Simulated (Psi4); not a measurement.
# M06-2X/def2-SVP (core potential, sweep point 8) run of InH3Cl− (SMILES [H][In-]([H])([H])[Cl])

What is the vertical singlet–triplet gap of InH3Cl− at M06-2X/def2-SVP (core potential, sweep point 8)? The job is set up through a Python script.

The calculation is run with Psi4 1.11.

## 1. Starting point

The species is InH3Cl− (5 atoms), meant as a singlet with charge -1. As SMILES, `[H][In-]([H])([H])[Cl]`. The shape comes from GFN2-xTB, which is rough for such elements, and wasn't checked as a minimum.

Bond lengths: In1–Cl2 2.339 Å, In1–H3 1.697 Å, In1–H4 1.696 Å, In1–H5 1.697 Å. Angles: Cl2–In1–H3 106.6°, Cl2–In1–H4 106.7°, Cl2–In1–H5 106.7°, H3–In1–H4 111.9°, H3–In1–H5 112.2°, H4–In1–H5 112.2°.

## 2. A single-point energy at M06-2X/def2-SVP (core potential, sweep point 8)

File clh3in.py:

```python
import psi4

psi4.set_memory('1600 MB')
psi4.set_num_threads(1)
psi4.set_output_file('psi4.out', False)

molecule = psi4.geometry("""
-1 1
In    -0.00406291     0.00117163    -0.33202488
Cl     0.02418849    -0.03845593     4.08868703
H      3.06284921     0.02528454    -1.26787395
H     -1.54596605     2.66638466    -1.22064969
H     -1.53700874    -2.65438490    -1.26811961
units bohr
symmetry c1
""")

psi4.set_options({
    'basis': 'def2-SVP',
    'puream': True,
    'scf_type': 'pk',
    'dft_radial_points': 250,
    'dft_spherical_points': 1202,
})

E, wfn = psi4.energy('m06-2x', molecule=molecule, return_wfn=True)
print(f'total energy {E:.8f} hartree = {E * 27.211386:.5f} eV')
for k, v in sorted(psi4.core.scalar_variables().items()):
    print(f'{k:45s} {v:18.10f}')
```

The run is started by

```console
$ python clh3in.py
```

psi4.out:

```text
[...]
    !!!  WARNING: ECP capability is in beta. Please check occupations closely.  !!!
[...]
  Running in c1 symmetry.
[...]
  Nuclear repulsion =  109.245162326326792
[...]
  Multiplicity = 1
[...]
  Nalpha       = 21
  Nbeta        = 21
[...]
    Number of basis functions: 59
[...]
   @RKS iter   1:  -651.88004835685285   -1.13007e+00   6.01433e-03 DIIS/ADIIS
[...]
   @RKS iter   7:  -651.96032376942981   -6.04814e-09   4.11086e-07 DIIS
[...]
    Orbital Energies [Eh]
    ---------------------
    Doubly Occupied:
       1A   -102.387777     2A     -9.557544     3A     -7.282421
       4A     -7.279559     5A     -7.279558     6A     -4.662799
       7A     -3.042081     8A     -3.038169     9A     -3.038153
      10A     -0.697315    11A     -0.665419    12A     -0.665375
      13A     -0.657228    14A     -0.657195    15A     -0.633855
      16A     -0.294227    17A     -0.176163    18A     -0.176070
      19A     -0.175033    20A     -0.122746    21A     -0.122417
[...]
  @RKS Final Energy:  -651.96032376942981
   => Energetics <=
    Nuclear Repulsion Energy =            109.2451623263267919
    One-Electron Energy =               -1199.1994447811910049
    Two-Electron Energy =                 460.1717437311174876
    DFT Exchange-Correlation Energy =     -22.1777850456831516
    Empirical Dispersion Energy =           0.0000000000000000
    VV10 Nonlocal Energy =                  0.0000000000000000
    Total Energy =                       -651.9603237694298059
[...]
 Multipole Moments:
 ------------------------------------------------------------------------------------
     Multipole            Electronic (a.u.)      Nuclear  (a.u.)        Total (a.u.)
 ------------------------------------------------------------------------------------
 L = 1.  Multiply by 2.5417464519 to convert [e a0] to [Debye]
 Dipole X            :         -0.2156151            0.2095657           -0.0060494
 Dipole Y            :          0.2770984           -0.2774339           -0.0003354
 Dipole Z            :        -32.0012419           31.6841329           -0.3171090
 Magnitude           :                                                    0.3171669
[...]
```

The script printed:

```text
total energy -651.96032377 hartree = -17740.74403 eV
CURRENT ENERGY                                   -651.9603237694
CURRENT REFERENCE ENERGY                         -651.9603237694
DD SOLVATION ENERGY                                 0.0000000000
DFT FUNCTIONAL TOTAL ENERGY                      -651.9603237694
DFT TOTAL ENERGY                                 -651.9603237694
DFT VV10 ENERGY                                     0.0000000000
DFT XC ENERGY                                     -22.1777850457
GRID ELECTRONS ALPHA                               21.0000000116
GRID ELECTRONS BETA                                21.0000000116
GRID ELECTRONS TOTAL                               42.0000000232
NUCLEAR REPULSION ENERGY                          109.2451623263
ONE-ELECTRON ENERGY                             -1199.1994447812
PCM POLARIZATION ENERGY                             0.0000000000
PE ENERGY                                           0.0000000000
SCF ITERATION ENERGY                             -651.9603237694
SCF ITERATIONS                                      7.0000000000
SCF TOTAL ENERGY                                 -651.9603237694
TWO-ELECTRON ENERGY                               460.1717437311
XC GRID RADIAL POINTS                             250.0000000000
XC GRID SPHERICAL POINTS                         1202.0000000000
XC GRID TOTAL POINTS                          1418949.0000000000
```

Wall time 44 s (1 thread of Intel Xeon Platinum 8488C (Sapphire Rapids), shared host); peak memory 1.4 GiB.

## 3. The triplet, same level

File run.py:

```python
import psi4

psi4.set_memory(1600000000)
psi4.set_num_threads(1)
psi4.set_output_file('psi4.out', False)

molecule = psi4.geometry("""
-1 3
In    -0.00406291     0.00117163    -0.33202488
Cl     0.02418849    -0.03845593     4.08868703
H      3.06284921     0.02528454    -1.26787395
H     -1.54596605     2.66638466    -1.22064969
H     -1.53700874    -2.65438490    -1.26811961
units bohr
symmetry c1
""")

options = {'basis': 'def2-SVP', 'reference': 'uks', 'puream': True, 'scf_type': 'pk', 'dft_radial_points': 250, 'dft_spherical_points': 1202, 'maxiter': 150}
psi4.set_options(options)

e, wfn = psi4.energy("m06-2x", molecule=molecule, return_wfn=True)
print(f'm06-2x energy: {e:.10f} Eh')
for k, v in sorted(psi4.core.scalar_variables().items()):
    print(f'{k:45s} {v:18.10f}')
```

The run is started by

```console
$ python run.py
```

psi4.out:

```text
[...]
    !!!  WARNING: ECP capability is in beta. Please check occupations closely.  !!!
[...]
  Running in c1 symmetry.
[...]
  Nuclear repulsion =  109.245162326326792
[...]
  Multiplicity = 3
[...]
  Nalpha       = 22
  Nbeta        = 20
[...]
    Number of basis functions: 59
[...]
   @UKS iter   1:  -651.62998111974127   -8.80000e-01   6.34236e-03 DIIS/ADIIS
[...]
   @UKS iter  29:  -651.73163818051592   -5.44144e-08   3.37208e-07 DIIS
[...]
   @S^2 Observed:                2.012796395E+00
[...]
    Orbital Energies [Eh]
    ---------------------
    Alpha Occupied:
       1A   -102.427454     2A     -9.597088     3A     -7.323211
       4A     -7.320452     5A     -7.317341     6A     -4.704106
       7A     -3.085427     8A     -3.079200     9A     -3.077295
      10A     -0.736938    11A     -0.712908    12A     -0.706102
      13A     -0.698823    14A     -0.695682    15A     -0.674745
      16A     -0.356659    17A     -0.244700    18A     -0.216438
      19A     -0.207077    20A     -0.192359    21A     -0.158936
      22A      0.094788
    Alpha Virtual:
      23A      0.224491    24A      0.230452    25A      0.271387
[...]
  @UKS Final Energy:  -651.73163818051592
   => Energetics <=
    Nuclear Repulsion Energy =            109.2451623263267919
    One-Electron Energy =               -1197.4755486312842550
    Two-Electron Energy =                 458.6127145144490669
    DFT Exchange-Correlation Energy =     -22.1139663900077146
    Empirical Dispersion Energy =           0.0000000000000000
    VV10 Nonlocal Energy =                  0.0000000000000000
    Total Energy =                       -651.7316381805160290
[...]
 Multipole Moments:
 ------------------------------------------------------------------------------------
     Multipole            Electronic (a.u.)      Nuclear  (a.u.)        Total (a.u.)
 ------------------------------------------------------------------------------------
 L = 1.  Multiply by 2.5417464519 to convert [e a0] to [Debye]
 Dipole X            :          0.3103143            0.2095657            0.5198800
 Dipole Y            :          0.1605172           -0.2774339           -0.1169167
 Dipole Z            :        -31.1747337           31.6841329            0.5093992
 Magnitude           :                                                    0.7371786
[...]
```

Standard output:

```text
m06-2x energy: -651.7316381805 Eh
CURRENT ENERGY                                   -651.7316381805
CURRENT REFERENCE ENERGY                         -651.7316381805
DD SOLVATION ENERGY                                 0.0000000000
DFT FUNCTIONAL TOTAL ENERGY                      -651.7316381805
DFT TOTAL ENERGY                                 -651.7316381805
DFT VV10 ENERGY                                     0.0000000000
DFT XC ENERGY                                     -22.1139663900
GRID ELECTRONS ALPHA                               22.0000000117
GRID ELECTRONS BETA                                20.0000000110
GRID ELECTRONS TOTAL                               42.0000000228
NUCLEAR REPULSION ENERGY                          109.2451623263
ONE-ELECTRON ENERGY                             -1197.4755486313
PCM POLARIZATION ENERGY                             0.0000000000
PE ENERGY                                           0.0000000000
SCF ITERATION ENERGY                             -651.7316381805
SCF ITERATIONS                                     29.0000000000
SCF TOTAL ENERGY                                 -651.7316381805
TWO-ELECTRON ENERGY                               458.6127145144
XC GRID RADIAL POINTS                             250.0000000000
XC GRID SPHERICAL POINTS                         1202.0000000000
XC GRID TOTAL POINTS                          1418949.0000000000
```

It took 3.6 min on 1 thread of Intel Xeon Platinum 8488C (Sapphire Rapids), shared host; peak memory 1.4 GiB.

## 4. Outcome

At M06-2X/def2-SVP (core potential, sweep point 8):

| quantity | value |
| --- | --- |
| singlet: total energy | -651.96032 Eh |
| singlet: HOMO energy | -3.33 eV |
| singlet: LUMO energy | 5.66 eV |
| singlet: HOMO–LUMO gap (to an unbound level, set by the basis) | 8.99 eV |
| triplet: total energy | -651.73164 Eh |
| triplet: HOMO energy (highest over α and β) | 2.58 eV |
| triplet: ⟨S²⟩ | 2.013 |
| vertical energy of the triplet above the singlet | 6.223 eV |

At this shape the triplet lies 6.22 eV (600 kJ/mol) above the singlet. For an anion a state so high probably lies above electron detachment. The HOMO (triplet) lies at positive energy, 2.58 eV; only total energies tell whether the electron is bound.
